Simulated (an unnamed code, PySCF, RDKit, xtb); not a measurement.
# Isomers of TiH4Se2O2, a sample narrowed down, part 2 of 2

A sample of isomers of TiH4Se2O2 is drawn. Aim: find which of them has the lowest free energy at 298.15 K, then its properties. The sample is small against all isomers, and the most stable one of this formula need not be in it. One structure proposed beforehand is put among the starts (marked given), to see whether the search confirms or beats it.

xtb, the unnamed code and PySCF; isolated molecules.

## 10. The final energy

Single points at CCSD(T)/def2-SVP + MP2/def2-TZVPP - MP2/def2-SVP on the refined geometries decide the order.

c442ar, CCSD(T)/def2-SVP:

File input.yaml:

```yaml
crystal:
  periodic: [false, false, false]
  atoms:
    - {symbol: O, position_ang: [0.193617, 0.903149, -1.270524]}
    - {symbol: O, position_ang: [1.934087, -0.500866, 0.654961]}
    - {symbol: Se, position_ang: [-0.900239, -2.201299, -0.366907]}
    - {symbol: Se, position_ang: [-0.695013, 0.971627, 2.039898]}
    - {symbol: Ti, position_ang: [0.305107, -0.144306, 0.128995]}
    - {symbol: H, position_ang: [-0.016499, 1.800873, -1.542177]}
    - {symbol: H, position_ang: [2.852909, -0.319220, 0.436428]}
    - {symbol: H, position_ang: [-1.573471, -1.502572, -1.475765]}
    - {symbol: H, position_ang: [-2.012098, 0.946314, 1.377991]}
basis:
  gaussian: {orbitals: def2-SVP}
correlation: {method: ccsd_t, frozen_orbitals: {Ti: 5, H: 0, O: 1, Se: 9}}
```

Launch:

```console
$ dft run input.yaml --threads 2 --pin off --max-ram 6090MiB --events-out events.jsonl --progress --plain --runs-dir runs
```

Output, shortened:

```text
Warning: RAYON_NUM_THREADS=2 ignored (pool sized by the plan → 2); use --threads N
Functional definition: HF
  name "HF"
[...]
1430 factors; integrals over basis functions are off by at most 1.1e-3 eV
[...]
mean field -157811.87674281 eV, -5799.4795015663 hartree, gradient 9.8e-6 eV, S^2 0.000000; 0 other end points of the search recorded, 0 dependent functions left out
25 core orbitals not correlated: weight in the atoms' cores, before any rotation towards them, 1.000 or more for the frozen orbitals, at most 0.000 for the correlated occupied ones
reference -157811.87674281 eV, -5799.4795015663 hartree; 30, 30 occupied and 88, 88 virtual orbitals, 1430 factors
second order -32.19809387 eV of doubles, -0.00000000 eV of singles
cycle   1  -30.66262887 eV  change     1.5e0 eV  update   2.8e-1
[...]
cycle  14  -32.18832515 eV  change    6.1e-5 eV  update   1.6e-5
perturbative correction -1.40530777 eV, -0.0516441079 hartree
Total energy: -157845.47037572 eV, -5800.7140448053 hartree
```

Run time: 99 s. Hardware: 2 threads of Arm Neoverse V2, shared host; peak memory 1.1 GiB.

## 11. c442ar at MP2/def2-TZVPP

Changes to input.yaml since step 10:

```diff
@@ -13,3 +13,6 @@
 basis:
-  gaussian: {orbitals: def2-SVP}
-correlation: {method: ccsd_t, frozen_orbitals: {Ti: 5, H: 0, O: 1, Se: 9}}
+  gaussian:
+    orbitals: def2-TZVPP
+correlation:
+  method: mp2
+  frozen_orbitals: {Ti: 5, H: 0, O: 1, Se: 9}
```

Launch:

```console
$ dft run input.yaml --threads 2 --pin off --max-ram 6090MiB --events-out events.jsonl --progress --plain --runs-dir runs
```

Output:

```text
Warning: RAYON_NUM_THREADS=2 ignored (pool sized by the plan → 2); use --threads N
[... 2 set-up lines as earlier in the session ...]
  exchange = exact_x
  correlation = 0
1815 factors; integrals over basis functions are off by at most 8.7e-4 eV
mean field evaluation 1: about -157828.3179 eV, gradient 6.6e1 eV
mean field evaluation 2: about -157828.5690 eV, gradient 6.6e1 eV
mean field evaluation 4: about -157836.4243 eV, gradient 1.1e1 eV
mean field evaluation 8: about -157836.7368 eV, gradient 9.8e-1 eV
mean field evaluation 16: about -157836.7453 eV, gradient 2.1e-6 eV
mean field -157836.74530516 eV, -5800.3934043760 hartree, gradient 2.3e-6 eV, S^2 0.000000; 0 other end points of the search recorded, 0 dependent functions left out
25 core orbitals not correlated: weight in the atoms' cores, before any rotation towards them, 1.000 or more for the frozen orbitals, at most 0.000 for the correlated occupied ones
reference -157836.74530516 eV, -5800.3934043760 hartree; 30, 30 occupied and 223, 223 virtual orbitals, 1815 factors
second order -40.37948845 eV of doubles, -0.00000000 eV of singles
Total energy: -157877.12479360 eV, -5801.8773232062 hartree
```

It took 20 s on 2 threads of Arm Neoverse V2, shared host; peak memory 0.94 GiB.

## 12. c625 at CCSD(T)/def2-SVP

File input.yaml:

```yaml
crystal:
  periodic: [false, false, false]
  atoms:
    - {symbol: O, position_ang: [-0.933278, 0.564026, 1.104439]}
    - {symbol: O, position_ang: [1.832149, -0.515435, 0.701019]}
    - {symbol: Se, position_ang: [-0.608556, -2.166368, -0.905896]}
    - {symbol: Se, position_ang: [0.756478, 1.543497, -1.683606]}
    - {symbol: Ti, position_ang: [0.282290, -0.107524, 0.042977]}
    - {symbol: H, position_ang: [-0.656429, 1.961939, -1.673585]}
    - {symbol: H, position_ang: [2.596807, -0.641026, 1.267501]}
    - {symbol: H, position_ang: [-1.967398, -1.602821, -0.821842]}
    - {symbol: H, position_ang: [-1.213662, 0.917413, 1.951891]}
basis:
  gaussian:
    orbitals: def2-SVP
correlation:
  method: ccsd_t
  frozen_orbitals: {Ti: 5, H: 0, O: 1, Se: 9}
```

Launch:

```console
$ dft run input.yaml --threads 2 --pin off --max-ram 6090MiB --events-out events.jsonl --progress --plain --runs-dir runs
```

Output, shortened:

```text
Warning: RAYON_NUM_THREADS=2 ignored (pool sized by the plan → 2); use --threads N
[... 2 set-up lines as earlier in the session ...]
[...]
1430 factors; integrals over basis functions are off by at most 1.1e-3 eV
[...]
mean field -157811.91003994 eV, -5799.4807252132 hartree, gradient 2.9e-6 eV, S^2 0.000000; 0 other end points of the search recorded, 0 dependent functions left out
25 core orbitals not correlated: weight in the atoms' cores, before any rotation towards them, 1.000 or more for the frozen orbitals, at most 0.000 for the correlated occupied ones
reference -157811.91003994 eV, -5799.4807252132 hartree; 30, 30 occupied and 88, 88 virtual orbitals, 1430 factors
second order -32.21035433 eV of doubles, -0.00000000 eV of singles
cycle   1  -30.67180186 eV  change     1.5e0 eV  update   2.8e-1
[...]
cycle  14  -32.19882626 eV  change    4.8e-5 eV  update   1.2e-5
perturbative correction -1.40434217 eV, -0.0516086228 hartree
Total energy: -157845.51320837 eV, -5800.7156188760 hartree
```

Run time: 99 s. Hardware: 2 threads of Arm Neoverse V2, shared host; peak memory 1.1 GiB.

## 13. Putting it together

Energies in kcal/mol from c625; G adds the thermal terms to the CCSD(T)/def2-SVP + MP2/def2-TZVPP - MP2/def2-SVP energy. The columns left of the relaxed level are at the tight-binding geometries, except for labels with r, relaxed at the screening level.

| label | SMILES | spin | r2SCAN-D4/def2-SVP | PBE0-D4/def2-SVP | HF/def2-SVP | MP2/def2-SVP | CCSD(T)/def2-SVP + MP2/def2-TZVPP - MP2/def2-SVP | G | share at equilibrium | T1 |
| --- | --- | --- | --- | --- | --- | --- | --- | --- | --- | --- |
| c625 | [OH][Ti]([OH])([SeH])[SeH] ‡ | singlet | 0.0 | 0.0 | 0.0 | 0.0 | 0.0 | 0.0 | 54.6 % | 0.019 |
| c442ar | [OH][Ti]([OH])([SeH])[SeH] ‡ | singlet | -14.7 | -0.2 | 0.8 | 1.1 | 0.1 | 0.1 | 45.4 % | 0.020 |
| c992 | [OH][Ti]([OH])([SeH])[SeH] ‡ | triplet | 39.6 | 31.8 | -9.0 | 46.1 | 38.2 | 37.3 | < 0.1 % | 0.018 |

‡ marks the bonded skeleton alone, with all bonds drawn single: no Lewis structure was assigned that passes a check against the bond lengths.

Lowest found: c625, `[OH][Ti]([OH])([SeH])[SeH]` ‡, a singlet. Bond lengths: O1–Ti5 1.748 Å, O2–Ti5 1.732 Å, Se3–Ti5 2.436 Å, Se4–Ti5 2.436 Å, Se4–H6 1.474 Å, O2–H7 0.960 Å, Se3–H8 1.473 Å, O1–H9 0.960 Å. Angles: O1–Ti5–O2 118.8°, O1–Ti5–Se3 107.9°, O1–Ti5–Se4 107.8°, O2–Ti5–Se3 106.0°, O2–Ti5–Se4 104.8°, Se3–Ti5–Se4 111.6°, Ti5–O1–H9 151.7°, Ti5–O2–H7 165.4°, Ti5–Se3–H8 89.5°, Ti5–Se4–H6 90.1°.

```xyz
9

O    -0.9333    0.5640    1.1044
O     1.8321   -0.5154    0.7010
Se   -0.6086   -2.1664   -0.9059
Se    0.7565    1.5435   -1.6836
Ti    0.2823   -0.1075    0.0430
H    -0.6564    1.9619   -1.6736
H     2.5968   -0.6410    1.2675
H    -1.9674   -1.6028   -0.8218
H    -1.2137    0.9174    1.9519
```

‡ marks the bonded skeleton alone, with all bonds drawn single: no Lewis structure was assigned that passes a check against the bond lengths.

## 14. Density, orbitals and dipole (PBE0/def2-SVPD)

Changes to input.yaml since step 12:

```diff
@@ -14,5 +14,5 @@
   gaussian:
-    orbitals: def2-SVP
-correlation:
-  method: ccsd_t
-  frozen_orbitals: {Ti: 5, H: 0, O: 1, Se: 9}
+    orbitals: def2-SVPD
+hamiltonian:
+  xc: pbe0
+output: {forces: true, orbitals: {seedname: orbitals}}
```

Launch:

```console
$ dft run input.yaml --threads 2 --pin off --max-ram 6090MiB --events-out events.jsonl --progress --plain --runs-dir runs
```

Output, shortened:

```text
Warning: RAYON_NUM_THREADS=2 ignored (pool sized by the plan → 2); use --threads N
[... 2 set-up lines as earlier in the session ...]
[...]
1898 factors; integrals over basis functions are off by at most 9.7e-4 eV
[...]
mean field -157932.21265138 eV, -5803.9017646398 hartree, gradient 7.8e-6 eV, S^2 0.000000; 0 other end points of the search recorded, 0 dependent functions left out
[...]
reference -157932.21270847 eV, -5803.9017667375 hartree; 55, 55 occupied and 139, 139 virtual orbitals, 1898 factors
Total energy: -157932.21270847 eV, -5803.9017667375 hartree
Atom 0 at    -0.933278     0.564026     1.104439 Å, force    -0.324426     0.229705     0.456783 eV/Å
Atom 1 at     1.832149    -0.515435     0.701019 Å, force     0.620122    -0.147384     0.312054 eV/Å
Atom 2 at    -0.608556    -2.166368    -0.905896 Å, force    -0.004949    -0.044939    -0.018372 eV/Å
Atom 3 at     0.756478     1.543497    -1.683606 Å, force     0.023009     0.029071    -0.033783 eV/Å
Atom 4 at     0.282290    -0.107524     0.042977 Å, force    -0.149822    -0.038425    -0.433128 eV/Å
Atom 5 at    -0.656429     1.961939    -1.673585 Å, force    -0.005795     0.009182    -0.009540 eV/Å
Atom 6 at     2.596807    -0.641026     1.267501 Å, force    -0.141567     0.016750    -0.124253 eV/Å
Atom 7 at    -1.967398    -1.602821    -0.821842 Å, force    -0.015922    -0.009273    -0.004839 eV/Å
Atom 8 at    -1.213662     0.917413     1.951891 Å, force    -0.000651    -0.044686    -0.144923 eV/Å
Dipole moment:     0.048809     0.169752     0.770307 e Å
```

It took 15 s on 2 threads of Arm Neoverse V2, shared host; peak memory 0.75 GiB.

## 15. Electronic excitations (TD-CAM-B3LYP/def2-SVPD)

An in-house driver calls PySCF's response routines at TD-CAM-B3LYP/def2-SVPD; it has no typed input.

Output:

```text
coarse grid: 42368 points
cycle   1  E = -5804.7144188302  dE = -1.443e+00  |g| = 1.226e+00  |ddm| = 3.875e+00
cycle   2  E = -5799.9115887155  dE =  4.803e+00  |g| = 5.743e+00  |ddm| = 3.763e+00
cycle   3  E = -5804.9764534066  dE = -5.065e+00  |g| = 6.477e-01  |ddm| = 2.707e+00
cycle   4  E = -5805.0222841940  dE = -4.583e-02  |g| = 3.498e-01  |ddm| = 6.418e-01
cycle   5  E = -5805.0536198665  dE = -3.134e-02  |g| = 4.609e-02  |ddm| = 3.634e-01
cycle   6  E = -5805.0540505056  dE = -4.306e-04  |g| = 1.682e-02  |ddm| = 6.816e-02
cycle   7  E = -5805.0541157896  dE = -6.528e-05  |g| = 3.079e-03  |ddm| = 2.348e-02
cycle   8  E = -5805.0541220724  dE = -6.283e-06  |g| = 1.025e-03  |ddm| = 7.536e-03
final grid: 83312 points
cycle   9  E = -5805.0540779290  dE = -8.707e-07  |g| = 1.295e-03  |ddm| = 3.395e-03
cycle  10  E = -5805.0540776026  dE =  3.264e-07  |g| = 2.157e-03  |ddm| = 2.560e-03
cycle  11  E = -5805.0540784936  dE = -8.910e-07  |g| = 2.514e-04  |ddm| = 1.476e-03
cycle  12  E = -5805.0540785243  dE = -3.070e-08  |g| = 2.554e-04  |ddm| = 5.357e-04
cycle  13  E = -5805.0540785660  dE = -4.171e-08  |g| = 6.713e-05  |ddm| = 6.658e-04
cycle  14  E = -5805.0540785693  dE = -3.335e-09  |g| = 1.646e-05  |ddm| = 2.170e-04
cycle  15  E = -5805.0540785694  dE = -1.046e-10  |g| = 1.165e-05  |ddm| = 3.646e-05
converged SCF energy = -5805.0540785694

Static polarisability (au): isotropic 110.208, principal 89.936 100.814 139.874

Singlet excitations
state   eV       nm        f      main configurations
  1   3.3192    373.5   0.02405   H->L+1 0.60, H->L 0.35
  2   3.3568    369.4   0.04640   H->L 0.53, H->L+1 0.38
  3   3.6665    338.2   0.00195   H->L+2 0.94
  4   3.8510    322.0   0.00008   H->L+3 0.34, H-2->L 0.26, H-1->L+1 0.21
  5   3.9283    315.6   0.00641   H-2->L 0.64, H-1->L+1 0.12
  6   3.9929    310.5   0.00249   H-1->L 0.56, H-2->L+2 0.10, H->L+3 0.09
  7   4.0132    308.9   0.00088   H->L+4 0.36, H->L+3 0.26, H-1->L 0.12
  8   4.2068    294.7   0.00042   H-1->L+1 0.51, H->L+4 0.38

Triplet excitations (Tamm-Dancoff, eV): 2.8041 3.2362 3.3401
```

The roots found:

| excited state | energy (eV) | strength |
| --- | --- | --- |
| 1 | 3.319 | 0.0240 |
| 2 | 3.357 | 0.0464 |
| 3 | 3.667 | 0.0019 |
| 4 | 3.851 | 0.0001 |
| 5 | 3.928 | 0.0064 |
| 6 | 3.993 | 0.0025 |
| 7 | 4.013 | 0.0009 |
| 8 | 4.207 | 0.0004 |

## 16. NMR shieldings (GIAO PBE0/pcSseg-1)

An in-house driver calls PySCF's response routines at GIAO PBE0/pcSseg-1; it has no typed input.

Output:

```text
coarse grid: 42368 points
cycle   1  E = -5803.7509300681  dE = -1.609e+00  |g| = 1.545e+00  |ddm| = 3.331e+00
cycle   2  E = -5795.8834743669  dE =  7.867e+00  |g| = 7.595e+00  |ddm| = 2.943e+00
cycle   3  E = -5803.9477949806  dE = -8.064e+00  |g| = 8.458e-01  |ddm| = 2.612e+00
cycle   4  E = -5803.9059579591  dE =  4.184e-02  |g| = 8.569e-01  |ddm| = 1.038e+00
cycle   5  E = -5804.0649011282  dE = -1.589e-01  |g| = 7.181e-02  |ddm| = 6.585e-01
cycle   6  E = -5804.0661534531  dE = -1.252e-03  |g| = 3.832e-02  |ddm| = 1.271e-01
cycle   7  E = -5804.0664256514  dE = -2.722e-04  |g| = 9.896e-03  |ddm| = 3.267e-02
cycle   8  E = -5804.0664484809  dE = -2.283e-05  |g| = 1.527e-03  |ddm| = 7.747e-03
cycle   9  E = -5804.0664489254  dE = -4.445e-07  |g| = 1.149e-03  |ddm| = 1.790e-03
final grid: 83312 points
cycle  10  E = -5804.0664192575  dE =  6.718e-07  |g| = 2.379e-03  |ddm| = 2.543e-03
cycle  11  E = -5804.0664154645  dE =  3.793e-06  |g| = 5.086e-03  |ddm| = 3.824e-03
cycle  12  E = -5804.0664202900  dE = -4.825e-06  |g| = 4.290e-04  |ddm| = 2.663e-03
cycle  13  E = -5804.0664203283  dE = -3.831e-08  |g| = 4.882e-05  |ddm| = 2.994e-04
cycle  14  E = -5804.0664203290  dE = -7.331e-10  |g| = 1.529e-05  |ddm| = 6.082e-05
converged SCF energy = -5804.0664203290

GIAO shielding tensors (ppm)
atom      isotropic    diamagn.    paramagn.     s11        s22        s33       span
  0 O        2.038     397.496    -395.458   -259.046    -52.597    317.757    576.804
  1 O        8.497     397.371    -388.874   -210.165    -91.880    327.535    537.700
  2 Se    1061.156    2999.776   -1938.621   -753.345   1805.319   2131.493   2884.838
  3 Se    1068.040    2999.781   -1931.741   -711.798   1797.132   2118.785   2830.584
  4 Ti    -873.529    1605.415   -2478.944  -1763.005   -555.177   -302.406   1460.599
  5 H       26.349      28.925      -2.577     23.025     24.502     31.518      8.493
  6 H       26.713      31.144      -4.430     22.096     22.945     35.099     13.002
  7 H       26.185      28.895      -2.710     22.813     24.306     31.437      8.625
  8 H       25.731      31.445      -5.714     20.960     23.564     32.668     11.708
```

Isotropic shieldings (absolute, not shifts; non-relativistic, which misses 10 ppm and more beside bromine and heavier atoms):

```
atoms  shielding (ppm)
   O1              2.0
   O2              8.5
  Se3           1061.2
  Se4           1068.0
  Ti5           -873.5
   H6            26.35
   H7            26.71
   H8            26.19
   H9            25.73
```

## 17. The cation at the same geometry (PBE0/def2-SVPD)

Changes to input.yaml since step 14:

```diff
@@ -15,4 +15,7 @@
     orbitals: def2-SVPD
+total_charge: 1
+magnetization:
+  spin_polarized: true
+  initial_magnetization: 1
 hamiltonian:
   xc: pbe0
-output: {forces: true, orbitals: {seedname: orbitals}}
```

Launch:

```console
$ dft run input.yaml --threads 2 --pin off --max-ram 6090MiB --events-out events.jsonl --progress --plain --runs-dir runs
```

Output:

```text
Warning: RAYON_NUM_THREADS=2 ignored (pool sized by the plan → 2); use --threads N
[... 2 set-up lines as earlier in the session ...]
  parameter a = 0.25
  parameter kappa = 0.804
  parameter beta = 0.06672455060314922
  exchange = (1 - a)*pbe_x(kappa = kappa, mu = beta*pi^2/3) + a*exact_x
  correlation = pbe_c(beta = beta)
1898 factors; integrals over basis functions are off by at most 9.7e-4 eV
mean field evaluation 1: about -157903.9677 eV, gradient 7.2e1 eV
mean field evaluation 2: about -157755.3905 eV, gradient 1.9e2 eV
mean field evaluation 4: about -157905.2651 eV, gradient 6.8e1 eV
mean field evaluation 8: about -157923.9184 eV, gradient 6.1e-1 eV
mean field evaluation 16: about -157923.9621 eV, gradient 4.0e-3 eV
mean field -157923.96211963 eV, -5803.5985631902 hartree, gradient 4.1e-5 eV, S^2 0.795136; 0 other end points of the search recorded, 0 dependent functions left out
reference -157923.96219275 eV, -5803.5985658771 hartree; 55, 54 occupied and 139, 140 virtual orbitals, 1898 factors
Total energy: -157923.96219275 eV, -5803.5985658771 hartree
```

It took 25 s on 2 threads of Arm Neoverse V2, shared host; peak memory 1.1 GiB.

Difference from the parent: 8.25 eV.

## 18. The anion at the same geometry (PBE0/def2-SVPD)

File input.yaml:

```yaml
crystal:
  periodic: [false, false, false]
  atoms:
    - symbol: O
      position_ang: [-0.933278, 0.564026, 1.104439]
    - symbol: O
      position_ang: [1.832149, -0.515435, 0.701019]
    - symbol: Se
      position_ang: [-0.608556, -2.166368, -0.905896]
    - symbol: Se
      position_ang: [0.756478, 1.543497, -1.683606]
    - symbol: Ti
      position_ang: [0.282290, -0.107524, 0.042977]
    - symbol: H
      position_ang: [-0.656429, 1.961939, -1.673585]
    - symbol: H
      position_ang: [2.596807, -0.641026, 1.267501]
    - symbol: H
      position_ang: [-1.967398, -1.602821, -0.821842]
    - symbol: H
      position_ang: [-1.213662, 0.917413, 1.951891]
basis:
  gaussian:
    orbitals: def2-SVPD
total_charge: -1
magnetization:
  spin_polarized: true
  initial_magnetization: 1
hamiltonian:
  xc: {name: PBE0}
scf:
  lower_state_search: off
```

Launch:

```console
$ dft run input.yaml --threads 2 --pin off --max-ram 6090MiB --events-out events.jsonl --progress --plain --runs-dir runs
```

Output, shortened:

```text
Warning: RAYON_NUM_THREADS=2 ignored (pool sized by the plan → 2); use --threads N
[... 2 set-up lines as earlier in the session ...]
[...]
1898 factors; integrals over basis functions are off by at most 9.7e-4 eV
[...]
mean field -157933.13252505 eV, -5803.9355693736 hartree, gradient 8.6e-6 eV, S^2 0.753332; 0 other end points of the search recorded, 0 dependent functions left out
reference -157933.13257476 eV, -5803.9355712004 hartree; 56, 55 occupied and 138, 139 virtual orbitals, 1898 factors
Total energy: -157933.13257476 eV, -5803.9355712004 hartree
Checks for a lower state left out: stability, starts, cluster_reference, orbital_swaps, neighbouring_geometries, increment
```

It took 36 s on 2 threads of Arm Neoverse V2, shared host; peak memory 0.8 GiB.

Parent less the species with the added electron: 0.92 eV.

## 19. The triplet at the same geometry (PBE0/def2-SVPD)

Changes to input.yaml since step 18:

```diff
@@ -24,9 +24,7 @@
     orbitals: def2-SVPD
-total_charge: -1
+total_charge: 0
 magnetization:
   spin_polarized: true
-  initial_magnetization: 1
+  initial_magnetization: 2
 hamiltonian:
   xc: {name: PBE0}
-scf:
-  lower_state_search: off
```

Launch:

```console
$ dft run input.yaml --threads 2 --pin off --max-ram 6090MiB --events-out events.jsonl --progress --plain --runs-dir runs
```

Output, shortened:

```text
Warning: RAYON_NUM_THREADS=2 ignored (pool sized by the plan → 2); use --threads N
[... 7 set-up lines as earlier in the session ...]
1898 factors; integrals over basis functions are off by at most 9.7e-4 eV
mean field evaluation 1: about -157917.2543 eV, gradient 5.7e1 eV
mean field evaluation 2: about -157838.7207 eV, gradient 1.3e2 eV
mean field evaluation 4: about -157928.7419 eV, gradient 1.2e1 eV
mean field evaluation 8: about -157929.4012 eV, gradient 5.3e-1 eV
mean field evaluation 16: about -157929.6372 eV, gradient 5.1e0 eV
mean field evaluation 32: about -157929.7612 eV, gradient 9.2e-1 eV
mean field -157929.76818243 eV, -5803.8119320626 hartree, gradient 9.8e-6 eV, S^2 2.008217; 6 other end points of the search recorded, 0 dependent functions left out
reference -157929.76823864 eV, -5803.8119341282 hartree; 56, 54 occupied and 138, 140 virtual orbitals, 1898 factors
Total energy: -157929.76823864 eV, -5803.8119341282 hartree
```

Wall time 66 s (2 threads of Arm Neoverse V2, shared host); peak memory 1.1 GiB.

It lies 2.44 eV above the singlet.

## 20. Summary of results

What follows sums up all 2 parts.

| quantity | value |
| --- | --- |
| lowest structure found | [OH][Ti]([OH])([SeH])[SeH] ‡, singlet |
| next finalist | [OH][Ti]([OH])([SeH])[SeH] ‡, singlet, 0.1 kcal/mol higher in G |
| share at equilibrium, among the finalists | 54.6 % |
| funnel | 8 starts, 3 minima at GFN2-xTB from these starts (5 with those found later), 4 screening runs, 1 rescued, 3 relaxed, 3 ranked |
| dipole moment (PBE0/def2-SVPD) | 3.80 D |
| HOMO energy (PBE0/def2-SVPD) | -6.50 eV |
| LUMO energy (PBE0/def2-SVPD) | -2.18 eV |
| HOMO–LUMO gap (PBE0/def2-SVPD) | 4.31 eV |
| lowest excitation (TD-CAM-B3LYP/def2-SVPD) | 3.32 eV (f = 0.024) |
| strongest of the states computed, same level | 3.36 eV (f = 0.046) |
| lowest triplet excitation, same level, Tamm-Dancoff | 2.80 eV |
| vertical ionisation energy | 8.25 eV |
| vertical electron affinity | 0.92 eV |
| vertical triplet less singlet | +2.44 eV |

**Reading.** The lowest structure found is `[OH][Ti]([OH])([SeH])[SeH]` ‡. The next finalist is drawn with the same bonds. At 0.1 kcal/mol the two aren't resolved. r2SCAN-D4/def2-SVP, PBE0-D4/def2-SVP and MP2/def2-SVP already put its bonding pattern lowest among the structures in one piece; HF/def2-SVP favours the triplet [OH][Ti]([OH])([SeH])[SeH] ‡. The structure proposed beforehand is the winner. Lowest found is not proven lowest: the search is finite, and each finalist counts with one conformer. Only 1 drawn pattern was tried, so whole families of isomers are missing, and the result ranks this sample alone.

‡ marks the bonded skeleton alone, with all bonds drawn single: no Lewis structure was assigned that passes a check against the bond lengths.
